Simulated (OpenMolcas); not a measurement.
# AsH2 (SMILES [AsH2]): a chain of runs

We compute a single-point energy (ROHF/ANO-RCC-MB), then the energy (CASSCF(3,3)/ANO-RCC-VDZP), then an energy scan (CASPT2(3,3)/ANO-RCC-VDZP), then an energy scan (SC-NEVPT2(3,3)/ANO-RCC-VDZP), then an energy scan (MC-PDFT[tPBE](3,3)/ANO-RCC-VDZP) of AsH2. 

The calculation is run with OpenMolcas 26.06.

## Step 1: The structure to begin with

AsH2: 3 atoms, total charge 0, spin state doublet. SMILES: `[AsH2]`. The shape is that of a PBE0-D4/def2-TZVP optimisation.

Bond lengths: As1–H2 1.526 Å, As1–H3 1.526 Å. Angles: H2–As1–H3 90.7°.

## Step 2: The energy at ROHF/ANO-RCC-MB (DKH2) (run 1)

coord.xyz reads:

```xyz
3

As    -0.573310     0.327430    -0.274790
H      0.680410     0.795730     0.459110
H     -0.107090    -1.123160    -0.184320
```

step1.input reads:

```
>>> EXPORT MOLCAS_PRINT=2

&GATEWAY
  Coord=coord.xyz
  Basis=ANO-RCC-MB
  Group=NoSym

&SEWARD

&SCF
  UHF
  Spin=2
  PrOrbitals=0

&RASSCF
  FileOrb=$Project.UnaOrb
  Spin=2
  Nactel=1 0 0
  Inactive=17
  Ras2=1
  OutOrbitals=Canonical
  OrbListing=Nothing
```

The run is started by

```bash
$ export MOLCAS_MEM=1860
$ pymolcas step1.input > step1.log
```

Log, cut to the lines that bear on the results:

```text
--- Start Module: gateway ---
[...]
--- Stop Module: gateway /rc=_RC_ALL_IS_WELL_ ---
[...]
      Basis functions           20
[...]
--- Start Module: scf ---
[...]
       Convergence after   9 Iterations
[...]
::    Total SCF energy                              -2260.0264547867
[...]
      Total spin, S                                     0.5032019848
[...]
--- Stop Module: scf /rc=_RC_ALL_IS_WELL_ ---
--- Start Module: rasscf ---
[...]
      Number of active orbitals                  1
[...]
      Spin quantum number                      0.5
[...]
      Active orbitals                            1
[...]
      Number of CSFs                             1
[...]
      Number of root(s) required                 1
[...]
      Convergence after  5 iterations
[...]
      printout of CI-coefficients larger than  0.05 for root  1
      energy=   -2260.025437
      conf/sym  1     Coeff  Weight
             1  u   1.00000 1.00000
      Natural orbitals and occupation numbers for root  1
      sym 1:   1.000000
      ************************************************************************************************************************
      *                                                    Final results                                                     *
[...]
::    RASSCF root number  1 Total energy:  -2260.02543702
[...]
      Total electronic charge=   35.000000
      Total            charge=   -0.000000
[...]
      Dipole Moment (debye):
      Origin of the operator (angstrom)=   -0.5508    0.3146   -0.2640
                   X=  5.5546E-01               Y= -3.1723E-01               Z=  2.6623E-01           Total=  6.9286E-01
      Quadrupole Moment (debye*angstrom):
[...]
--- Stop Module: rasscf /rc=_RC_ALL_IS_WELL_ ---
[...]
```

Wall time 2.9 s (1 thread of Arm Neoverse V2, shared host); peak memory 0.41 GiB.

## Step 3: A single-point energy at CASSCF(3,3)/ANO-RCC-VDZP (DKH2) (run 2)

coord.xyz is that of step 2.

step2.inp reads:

```
&GATEWAY
Coord=coord.xyz
Basis=ANO-RCC-MB
Group=NoSym
&SEWARD
&RASSCF
FileOrb=$CurrDir/step1.RasOrb
Alter=2
1 16 17
1 19 20
Spin=2
Nactel=3 0 0
Inactive=16
Ras2=3
OrbListing=Nothing
>>> COPY $Project.RunFile RUNFIL1
>>> COPY $Project.RasOrb INPORB
&GATEWAY
Coord=coord.xyz
Basis=ANO-RCC-VDZP
Group=NoSym
&SEWARD
>>> COPY $Project.RunFile RUNFIL2
&EXPBAS
&RASSCF
FileOrb=$Project.ExpOrb
Spin=2
Nactel=3 0 0
Inactive=16
Ras2=3
OrbListing=Nothing
OrbAppear=Compact
```

The run is started by

```bash
$ export MOLCAS_MEM=1860
$ pymolcas step2.inp > step2.log
```

Log, cut to the lines that bear on the results:

```text
--- Start Module: gateway ---
[...]
      Basis functions           20
[...]
      Number of active orbitals                  3
[...]
      Spin quantum number                      0.5
[...]
      Active orbitals                            3
[...]
      Number of CSFs                             8
[...]
      Number of root(s) required                 1
[...]
      Convergence after 24 iterations
[...]
      printout of CI-coefficients larger than  0.05 for root  1
      energy=   -2260.043230
      conf/sym  111     Coeff  Weight
             1  2u0  -0.99041 0.98090
             8  0u2  -0.13308 0.01771
      Natural orbitals and occupation numbers for root  1
      sym 1:   1.963192   1.000000   0.036808
      ************************************************************************************************************************
      *                                                    Final results                                                     *
[...]
::    RASSCF root number  1 Total energy:  -2260.04323025
[...]
      Basis functions           37
[...]
      Convergence after 16 iterations
[...]
::    RASSCF root number  1 Total energy:  -2260.09936885
[...]
      Total electronic charge=   35.000000
      Total            charge=   -0.000000
[...]
```

Wall time 5.1 s (1 thread of Arm Neoverse V2, shared host); peak memory 0.41 GiB.

## Step 4: An energy scan at CASPT2(3,3)/ANO-RCC-VDZP (DKH2, ipea shift 0.25 Eh, pt2 variant SS) (run 3)

step3.inp reads:

```
* AsH2 CASPT2
>>> EXPORT MOLCAS_PRINT=2
>>> COPY $CurrDir/step2.RasOrb $Project.RasOrb
>>> ForEach K in (1, 2, 3, 4, 5, 6, 7, 8, 9)

&GATEWAY
 Coord=$CurrDir/point$K.xyz
 Basis=ANO-RCC-VDZP
 Group=NoSym

&SEWARD

&RASSCF
 FileOrb=$Project.RasOrb
 Spin=2
 Nactel=3 0 0
 Inactive=16
 Ras2=3
 OrbListing=Nothing
 OrbAppear=Compact

&CASPT2
 Imaginary=0.2
 Frozen=9
>>> EndDo
```

The run is started by

```bash
$ export MOLCAS_MEM=1860
$ pymolcas step3.inp > step3.log
```

Log:

```text
--- Start Module: gateway ---

                                              &GATEWAY

                       available to each process: 1.9 GB of memory, 1 thread

++    Symmetry information:
      ---------------------

                    Character Table for C1

                             E
                    a        1  x, y, xy, Rz, z, xz, Ry, yz, Rx, I
--

++    Basis set information:
      ----------------------

      Basis set label: AS.ANO-RCC...5S4P2D.

      Electronic valence basis set:
      ------------------
      Associated Effective Charge  33.000000 au
      Associated Actual Charge     33.000000 au
      Nuclear Model: Point charge

      Shell  nPrim  nBasis  Cartesian Spherical Contaminant
         s      20       5        X
         p      17       4        X
         d      11       2                 X

      Basis set label: H.ANO-RCC...2S1P.

      Electronic valence basis set:
      ------------------
      Associated Effective Charge   1.000000 au
      Associated Actual Charge      1.000000 au
      Nuclear Model: Point charge

      Shell  nPrim  nBasis  Cartesian Spherical Contaminant
         s       8       2        X
         p       4       1        X
--

++    Molecular structure info:
      -------------------------

                    ************************************************
                    **** Cartesian Coordinates / bohr, angstrom ****
                    ************************************************

     Center  Label                x              y              z                     x              y              z
        1      AS1             -0.846930       0.707081      -0.380854             -0.448176       0.374171      -0.201539
        2      H2               1.285789       1.503712       0.867592              0.680410       0.795730       0.459110
        3      H3               0.034098      -2.034137      -0.209890              0.018044      -1.076419      -0.111069

                    ***************************************
                    *    InterNuclear Distances / bohr    *
                    ***************************************

               1 AS1           2 H2            3 H3
    1 AS1      0.000000
    2 H2       2.596483        0.000000
    3 H3       2.884391        3.904366        0.000000

                    *******************************************
                    *    InterNuclear Distances / angstrom    *
                    *******************************************

               1 AS1           2 H2            3 H3
    1 AS1      0.000000
    2 H2       1.374000        0.000000
    3 H3       1.526354        2.066101        0.000000

                    **************************************
                    *    Valence Bond Angles / degree    *
                    **************************************
                          Atom centers                 Phi
                      2 H2       1 AS1      3 H3        90.70
--

            Nuclear Potential Energy             24.40650977 au

--- Stop Module: gateway /rc=_RC_ALL_IS_WELL_ ---

--- Start Module: seward ---

                                              &SEWARD

                       available to each process: 1.9 GB of memory, 1 thread

               SEWARD will generate:
                  Multipole Moment integrals up to order  2
                  Kinetic Energy integrals
                  Nuclear Attraction integrals (point charge)
                  One-Electron Hamiltonian integrals
                  Velocity integrals
                  Relativistic Douglas-Kroll-Hess integrals:
                    - Parametrization         : EXP
                    - DKH order of Hamiltonian: 2
                    - DKH order of Properties : 0
                         - multipole moment operators
                         - electric potential operators
                         - contact operators
                  Orbital angular momentum around ( -0.8075   0.6816  -0.3623 )
                  Velocity quadrupole around ( -0.8075   0.6816  -0.3623 )
                  Atomic mean-field integrals
                  Two-Electron Repulsion integrals

                   Integrals are discarded if absolute value <: 1.00E-14
                   Integral cutoff threshold is set to       <: 1.00E-16

            Nuclear Potential Energy             24.40650977 au

      Basis set specifications :
      Symmetry species         a
      Basis functions           37

--- Stop Module: seward /rc=_RC_ALL_IS_WELL_ ---
--- Module seward spent 1 second ---

--- Start Module: rasscf ---

                                              &RASSCF

                       available to each process: 1.9 GB of memory, 1 thread

      Header of the ONEINT file:
      --------------------------

      OrdInt status: non-squared

      Cartesian coordinates in angstrom:
      -----------------------------------------------------
      No.  Label        X            Y            Z
      -----------------------------------------------------
       1   AS1       -0.44817600   0.37417100  -0.20153900
       2   H2         0.68041000   0.79573000   0.45911000
       3   H3         0.01804400  -1.07641900  -0.11106900
      -----------------------------------------------------
      Nuclear repulsion energy =   24.40650977

++    Wave function specifications:
      -----------------------------

[... 74 lines left out ...]
      Convergence after 13 iterations
[... 12 lines left out ...]
      conf/sym  111     Coeff  Weight
[... 14 lines left out ...]
      RASSCF energy for state  1                  -2260.08724738
[... 42 lines left out ...]
      Dipole Moment (debye):
[... 126 lines left out ...]
      Imaginary shift                            0.20
[... 51 lines left out ...]
      Total energy:           -2260.1952364120
[... 243 lines left out ...]
                                         RASSCF iterations: Energy and convergence statistics
[... 22 lines left out ...]
      energy=   -2260.099364
[... 11 lines left out ...]
++    Final optimization conditions:
[... 17 lines left out ...]
      Von Neumann Entropy (Root   1) =  0.60791
[... 113 lines left out ...]
 ###    WARNING: User changed nr of frozen orbitals.                         ###
[... 88 lines left out ...]
      Reference energy:       -2260.0993635107
[... 173 lines left out ...]
      Nuclear repulsion energy =   22.07344116
[... 89 lines left out ...]
      printout of CI-coefficients larger than  0.05 for root  1
[... 9 lines left out ...]
      *                                                    Final results                                                     *
[... 19 lines left out ...]
::    RASSCF root number  1 Total energy:  -2260.09558140
[... 103 lines left out ...]
      Spin density orbitals for root   1 are written to the SPDORB.1 file
[... 97 lines left out ...]
  FINAL CASPT2 RESULT:
[... 31 lines left out ...]
::    CASPT2 Root  1     Total energy:  -2260.20149712
[... 230 lines left out ...]
      Note: transformation to natural orbitals
[... 9 lines left out ...]
      Natural orbitals and occupation numbers for root  1
[... 20 lines left out ...]
      Final state energy(ies):
[... 105 lines left out ...]
      Natural orbitals for root   1 are written to the RASORB.1 file
[... 71 lines left out ...]
 Compute H0 matrices for state    1
[... 33 lines left out ...]
      Reference weight:           0.95304
[... 245 lines left out ...]
      Convergence after 13 iterations
[... 12 lines left out ...]
      conf/sym  111     Coeff  Weight
[... 16 lines left out ...]
      RASSCF energy for state  1                  -2260.04956425
[... 42 lines left out ...]
      Dipole Moment (debye):
[... 126 lines left out ...]
      Imaginary shift                            0.20
[... 49 lines left out ...]
      Total energy:           -2260.1517799646
[... 236 lines left out ...]
                                         RASSCF iterations: Energy and convergence statistics
[... 22 lines left out ...]
      energy=   -2260.023795
[... 13 lines left out ...]
++    Final optimization conditions:
[... 17 lines left out ...]
      Von Neumann Entropy (Root   1) =  1.16648
[... 113 lines left out ...]
 ###    WARNING: User changed nr of frozen orbitals.                         ###
[... 86 lines left out ...]
      Reference energy:       -2260.0237950719
[... 172 lines left out ...]
      Nuclear repulsion energy =   17.31507043
[... 89 lines left out ...]
      printout of CI-coefficients larger than  0.05 for root  1
[... 11 lines left out ...]
      *                                                    Final results                                                     *
[... 19 lines left out ...]
::    RASSCF root number  1 Total energy:  -2260.00967830
[... 103 lines left out ...]
      Spin density orbitals for root   1 are written to the SPDORB.1 file
[... 95 lines left out ...]
  FINAL CASPT2 RESULT:
[... 30 lines left out ...]
::    CASPT2 Root  1     Total energy:  -2260.10716721
[... 230 lines left out ...]
      Note: transformation to natural orbitals
[... 10 lines left out ...]
      Natural orbitals and occupation numbers for root  1
[... 20 lines left out ...]
      Final state energy(ies):
[... 105 lines left out ...]
      Natural orbitals for root   1 are written to the RASORB.1 file
[... 71 lines left out ...]
 Compute H0 matrices for state    1
[... 31 lines left out ...]
      Reference weight:           0.95481
[... 245 lines left out ...]
      Convergence after 10 iterations
[... 12 lines left out ...]
      conf/sym  111     Coeff  Weight
[... 16 lines left out ...]
      RASSCF energy for state  1                  -2260.00386346
[... 42 lines left out ...]
      Dipole Moment (debye):
[... 44 lines left out ...]
      Natural Bond Order analysis for root number:  1

++    Natural Bond Order analysis
      ---------------------------
      Based on LoProp computed density
      -------------------------------------------------------------------------------------
      Atom A       Atom B       Bond Order
      -------------------------------------------------------------------------------------
      NBO located      0.998 non-bonded electrons on atom AS1
      NBO located      0.999 non-bonded electrons on atom AS1
      NBO located      1.000 non-bonded electrons on atom AS1
      NBO located      1.000 non-bonded electrons on atom AS1
      NBO located      1.000 non-bonded electrons on atom AS1
      NBO located      1.000 non-bonded electrons on atom AS1
      NBO located      1.000 non-bonded electrons on atom AS1
      NBO located      1.000 non-bonded electrons on atom AS1
      NBO located      1.000 non-bonded electrons on atom AS1
      NBO located      1.000 non-bonded electrons on atom AS1
      NBO located      1.000 non-bonded electrons on atom AS1
      NBO located      1.000 non-bonded electrons on atom AS1
      NBO located      1.000 non-bonded electrons on atom AS1
      NBO located      1.000 non-bonded electrons on atom AS1
      The remaining    3.820 electrons are to be considered as diffuse
--

--

      Average orbitals are written to the RASORB file
      Natural orbitals for root   1 are written to the RASORB.1 file
      Spin density orbitals for root   1 are written to the SPDORB.1 file

--- Stop Module: rasscf /rc=_RC_ALL_IS_WELL_ ---

--- Start Module: caspt2 ---

                                              &CASPT2

                       available to each process: 1.9 GB of memory, 1 thread

 ###############################################################################
 ###    WARNING: User changed nr of frozen orbitals.                         ###
 ###############################################################################

++    Wave function specifications:
      -----------------------------

      Number of closed shell electrons          14
      Number of electrons in active shells       3
      Max number of holes in RAS1 space          0
      Max number of electrons in RAS3 space      0
      Number of inactive orbitals                7
      Number of active orbitals                  3
      Number of secondary orbitals              18
      Spin quantum number                      0.5
      State symmetry                             1
      Number of CSFs                             8
      Number of CASSCF root(s) available         1
      CASPT2 state passed to geometry opt.       1
      A file JOBMIX will be created
      This is a CASSCF or RASSCF reference function
--

++    Orbital specifications:
      -----------------------

      Symmetry species                           1
                                                 a
      Frozen orbitals                            9
      Inactive orbitals                          7
      Active orbitals                            3
      Secondary orbitals                        18
      Deleted orbitals                           0
      Number of basis functions                 37
--

++    CASPT2 specifications:
      ----------------------

      Type of calculation                        SS-CASPT2
      Fock operator                              state-specific
      IPEA shift                                 0.25
      Real shift                                 0.00
      Imaginary shift                            0.20
      The input orbitals will be transformed to quasi-canonical
--

--------------------------------------------------------------------------------
 Estimated memory requirements:
  POLY3 :                   250248
  RHS:                      258756
  SIGMA :                   264364
  PRPCTL:                        0
 Available workspace:    232490316

++ CASPT2 computation for group   1

********************************************************************************
 Multi-State initialization phase begins for group   1
--------------------------------------------------------------------------------
********************************************************************************
 Compute H0 matrices for state    1
--------------------------------------------------------------------------------
--------------------------------------------------------------------------------
 H0 matrices have been computed.

********************************************************************************
  CASPT2 EQUATION SOLUTION
--------------------------------------------------------------------------------

  Total nr of CASPT2 parameters:
   Before reduction:       22110
   After  reduction:       20811

 Variance of |WF0>:       0.2344246861

 The contributions to the second order correlation energy in atomic units.
-----------------------------------------------------------------------------------------------------------------------------
  IT.      VJTU        VJTI        ATVX        AIVX        VJAI        BVAT        BJAT        BJAI        TOTAL       RNORM
-----------------------------------------------------------------------------------------------------------------------------
   1    -0.000001   -0.000020   -0.000009   -0.014783   -0.007028   -0.004467   -0.022335   -0.045442   -0.094085    0.000528
   2    -0.000001   -0.000020   -0.000009   -0.014804   -0.007029   -0.004470   -0.022344   -0.045442   -0.094118    0.000035
   3    -0.000001   -0.000020   -0.000009   -0.014804   -0.007029   -0.004470   -0.022344   -0.045443   -0.094120    0.000004
-----------------------------------------------------------------------------------------------------------------------------

  FINAL CASPT2 RESULT:

      Reference energy:       -2260.0038634571
      E2 (Non-variational):      -0.0941198353
      Shift correction:          -0.0010885165
      E2 (Variational):          -0.0952083518
      Total energy:           -2260.0990718089
      Residual norm:              0.0000003511
      Reference weight:           0.95545

      Contributions to the CASPT2 correlation energy
      Active & Virtual Only:         -0.0044791907
      One Inactive Excited:          -0.0371491795
      Two Inactive Excited:          -0.0524914651

++ Denominators, etc.
--------------------------------------------------------------------------------------------------------------
 Report on small energy denominators, large coefficients, and large energy contributions.
CASE  SYMM ACTIVE-MIX  NON-ACTIVE INDICES          DENOMINATOR     RHS VALUE       COEFFICIENT     CONTRIBUTION
AIVX     1  Mu1.0005  In1.015 Se1.024               1.22605354      0.04564730     -0.03620835     -0.00165281
AIVX     1  Mu1.0007  In1.015 Se1.028               1.55978984     -0.05665720      0.03546830     -0.00200953
AIVX     1  Mu1.0008  In1.015 Se1.028               1.56450954      0.05670932     -0.03539692     -0.00200734
[... 9 lines of this table left out ...]
BJAIP    1  Se1.027 In1.016 Se1.027 In1.016         1.88671724      0.04925607     -0.02580408     -0.00127101
--

   (Skipping property calculation,
    use PROP keyword to activate)
--

  Total CASPT2 energies:
::    CASPT2 Root  1     Total energy:  -2260.09907181

  A NEW JOBIPH FILE NAMED 'JOBMIX' IS PREPARED.
********************************************************************************
--- Stop Module: caspt2 /rc=_RC_ALL_IS_WELL_ ---

>>> END FOREACH

.##################.
.# Happy landing! #.
.##################.

    Timing: Wall=22.84 User=18.88 System=3.88
```

Run time: 23 s. Hardware: 1 thread of Arm Neoverse V2, shared host; peak memory 0.41 GiB.

The scan, from its lowest point:

```csv
H2–As1 (Å),energy (kJ/mol)
1.374,29.1
1.526,0.0
1.679,12.6
1.908,64.4
2.213,143.2
2.595,217.1
3.053,260.3
3.663,276.5
4.579,281.6
```

(Continued in part 2 of 3.)
